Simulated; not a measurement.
**Te3W: elastic constants**

The task, for Te3W: read the electric field gradients at the nuclei and get the elastic tensor.

Program: an electronic-structure code. Level of theory: DFT PBE, scalar-relativistic, plane waves, PAW. These are calculated values, not measurements.

6 further runs of the same task are left out: 1 that didn't finish, 5 set aside as unsound or not needed.

### 1 Starting point

It takes space group Pm-3m (No. 221, cubic). Conventional cell: a = 5.369 Å, b = 5.369 Å, c = 5.369 Å, α = 90.00°, β = 90.00°, γ = 90.00°. Te (site symmetry 4/mmm) is surrounded by 2 W at 2.68 Å. Around W (site symmetry m-3m) lie 6 Te at 2.68 Å.

As a file:

```
Te W
1.0
     5.36939    0.00000    0.00000
     0.00000    5.36939    0.00000
     0.00000    0.00000    5.36939
Te W
3 1
Direct
  0.00000 0.00000 0.50000
  0.00000 0.50000 0.00000
  0.50000 0.00000 0.00000
  0.00000 0.00000 0.00000
```

The cell was made up by rule, so the compound may not exist in this form.

It is the result of an earlier relaxation at this level (volume 38.70 Å³/atom; gap on the mesh: none (metal)).

It is a trial structure (swap of O by Te in WO3), so another structure or a mixture of phases may lie lower.

### 2 Electric field gradients at the nuclei

File input.yaml:

```yaml
crystal:
  lattice:
    - [5.3693888813, 0.0, 0.0]
    - [0.0, 5.3693888813, 0.0]
    - [0.0, 0.0, 5.3693888813]
  atoms:
    - { symbol: Te, position: [0.0, 0.0, 0.5] }
    - { symbol: Te, position: [0.0, 0.5, 0.0] }
    - { symbol: Te, position: [0.5, 0.0, 0.0] }
    - { symbol: W, position: [0.0, 0.0, 0.0] }
basis:
  ecutwfc: 420
kpoints:
  mp_grid: { grid: [8, 8, 8] }
hamiltonian:
  xc: pbe
scf:
  occupations: { method: fermi_dirac, width: 0.15 }
output:
  forces: true
  stress: true
  eigenvalues: true
  efg: {}
checkpoint:
  read: start.run
  write: ck
  compress: false
  write_wavefunctions: false
  write_every: 100000
```

Run with:

```console
dft run input.yaml --threads 2 --pin off --max-ram 7168MiB --backend cpu --events-out ev --progress --plain --runs-dir out
```

The log of the run (excerpt; [...] marks lines left out):

```text
Warning: RAYON_NUM_THREADS=2 ignored (pool sized by the plan → 2); use --threads N
band count auto-derived: 39 (N_el = 62.0; filled up to band 31; 38 by the electrons, moments and atoms)
Te, W: output.efg is read without spin–orbit coupling, which moves field gradients at and beside such atoms by some per cent and up to a factor of two; PAW files take it under magnetization.noncollinear and magnetization.spin_orbit
[...]
Pseudopotentials: kind: paw
Pseudopotential: Te, paw, valence charge 16, recommended cutoff 420 eV (normal), Te.paw
Pseudopotential: W, paw, valence charge 14, recommended cutoff 420 eV (normal), W.paw
Functional definition: PBE
[...]
Crystal: 4 atoms, lattice volume = 154.801 Å³
Basis set: ecut = 420 eV, 2969 PW (Γ), exchange–correlation on 72×72×72 points (8 copies of the dense FFT grid, shifted against one another)
Bands: 39, of which v1, the nominal top of the filled ones, is band 31 counted from 1 (30 counted from 0)
Symmetry: 48 space group operations
Space group: Pm-3m (ITA 221), of the structure as read, at distance tolerance 5.4e-5 Å
k-points: 35 of 512
[...]
Stability of the state it starts from, as read at its close in the unpolarized treatment: not read negative (Ritz values of 1 − χ₀K, real part plus size of imaginary part, from 1.1 to 1.2, by its mixing steps under the symmetry group of the SCF that read it)
[...]
SCF iter   1: F=—  HF=-31322.403340 eV  |F-HF|=—  |Δ(HF+E_count)|=         —  Δρ=6.07e-7  dr2=5.56e-10  ethr=4.37e-7  ⟨swp⟩=3.5  Hψ=9253  notcnv=0
[...]
SCF iter   3: F=-31322.403338 eV  HF=-31322.403338 eV  |F-HF|=8.00e-11  |Δ(HF+E_count)|=  2.84e-10  Δρ=3.29e-7  dr2=1.58e-10  ethr=1.00e-12  ⟨swp⟩=1.0  Hψ=4188  notcnv=0
[...]
SCF converged after 3 iterations
Free energy (F): -31322.403338 eV
[...]
E sigma→0 (E₀):  -31322.260362 eV
Entropy (-TS):   -0.285951 eV (-71.488 meV/atom)
Fermi energy:    6.864075 eV
[...]
--- Forces (eV/Å), atoms counted from 1 ---
  atom   1  Te     0.00000000    -0.00000000     0.00000000
  atom   2  Te     0.00000000    -0.00000000    -0.00000000
  atom   3  Te     0.00000000    -0.00000000     0.00000000
  atom   4  W      0.00000000    -0.00000000     0.00000000
[...]
--- Stress (GPa, compression-positive) ---
       -0.001036       0.000000       0.000000
        0.000000      -0.001036       0.000000
        0.000000       0.000000      -0.001036
  P = ⅓ Tr σ = -0.0010 GPa (-0.010 kbar)
--- PAW observables at the nuclei: V_zz in 10²¹ V/m², potentials from the cell's mean, atoms counted from 1 ---
  atom   1  Te V_zz =    +6.459740   η = 0.0000   by run symmetry: allowed
            electrostatic potential = -8645.614918 V   contact ρ = none
  atom   2  Te V_zz =    +6.459740   η = 0.0000   by run symmetry: allowed
            electrostatic potential = -8645.614918 V   contact ρ = none
  atom   3  Te V_zz =    +6.459740   η = 0.0000   by run symmetry: allowed
            electrostatic potential = -8645.614918 V   contact ρ = none
  atom   4  W  V_zz =    +0.000000   η = 0.0000   by run symmetry: forbidden
            electrostatic potential = -14800.026382 V   contact ρ = none
--- Band table (eV; the first three rows and the last of 35) ---
[...]
```

Wall time 5.9 s (2 threads of Intel Xeon Platinum 8488C (Sapphire Rapids), shared host); peak memory 0.57 GiB.

Field gradients at the distinct sites:

| atom | V_zz (10²¹ V/m²) | η |
| --- | --- | --- |
| Te1 | 6.46 | 0.00 |
| W4 | 0.000 | zero by symmetry |

(Continued in part 2 of 2.)
